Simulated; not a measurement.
# GaP₂H (singlet): inputs that go wrong at a displaced geometry (v2)

1 input is run for GaP₂H (singlet) as typed; the log has to tell whether the result can be used and what must change.

Program: an electronic-structure code, Gaussian basis. Level of theory: the settings change from run to run. These are calculated values, not measurements.

18 further runs of the same task are left out: 8 that didn't finish, 10 set aside as unsound or not needed. Runs told in other sessions of the task aren't counted.

**1. What is computed**

The geometry is a PBE0/def2-TZVP stationary point (not a proven minimum) with its atoms shifted at random (size 0.100 Å). No spin-orbit coupling is included. The filled d shell of Ga may be among the frozen orbitals whatever the setting's name suggests.

4 atoms, charge 0, spin multiplicity 1.

Atoms are counted from 1 here; the program's logs count them from 0.

Bond lengths: Ga1–P2 2.445 Å, Ga1–H4 1.924 Å, P2–P3 1.948 Å, P2–H4 1.548 Å. Angles: P2–Ga1–H4 39.3°, Ga1–P2–P3 168.2°, Ga1–P2–H4 51.9°, P3–P2–H4 117.4°, Ga1–H4–P2 88.9°.

**2. Try 1**

Contents of in.yaml:

```yaml
crystal:
  periodic: [false, false, false]
  atoms:
    - {symbol: Ga, position_ang: [0.064561, -0.239886, 2.094350]}
    - {symbol: P, position_ang: [-0.100304, -0.414385, -0.338982]}
    - {symbol: P, position_ang: [-0.023695, -0.209452, -2.274309]}
    - {symbol: H, position_ang: [0.059438, 0.863723, 0.518941]}
basis:
  gaussian: {orbitals: cc-pVDZ, point_charges: [{charge: 1.00, position_ang: [4.344, 0.071, -0.112]}]}
correlation: {method: sc_nevpt2, electrons: outside_noble_gas, active_space: {window: {electrons: 2, orbitals: 2}, states: [{multiplicity: 1, weights: [0]}]}}
```

Launch:

```bash
$ dft run in.yaml --threads 1 --pin off --events-out ev --progress --plain --max-ram 2393MiB
```

Output:

```text
Error: set 0 asks for 1 states and needs as many positive weights; it has [0.0]
```

Run time: 0.03 s. Hardware: 1 thread of Intel Xeon Platinum 8488C, shared host.

Diagnosis: The run was refused. The list of states asked for (weights, spin or count) can't be met. Cure: mend what the message names.

**3. How the runs ended**

| try | level | ended | cause | time |
| --- | --- | --- | --- | --- |
| 1 | NEVPT2(2,2)/cc-pVDZ | refused | the list of states asked for (weights, spin or count) can't be met | 0.03 s |

1 refused.
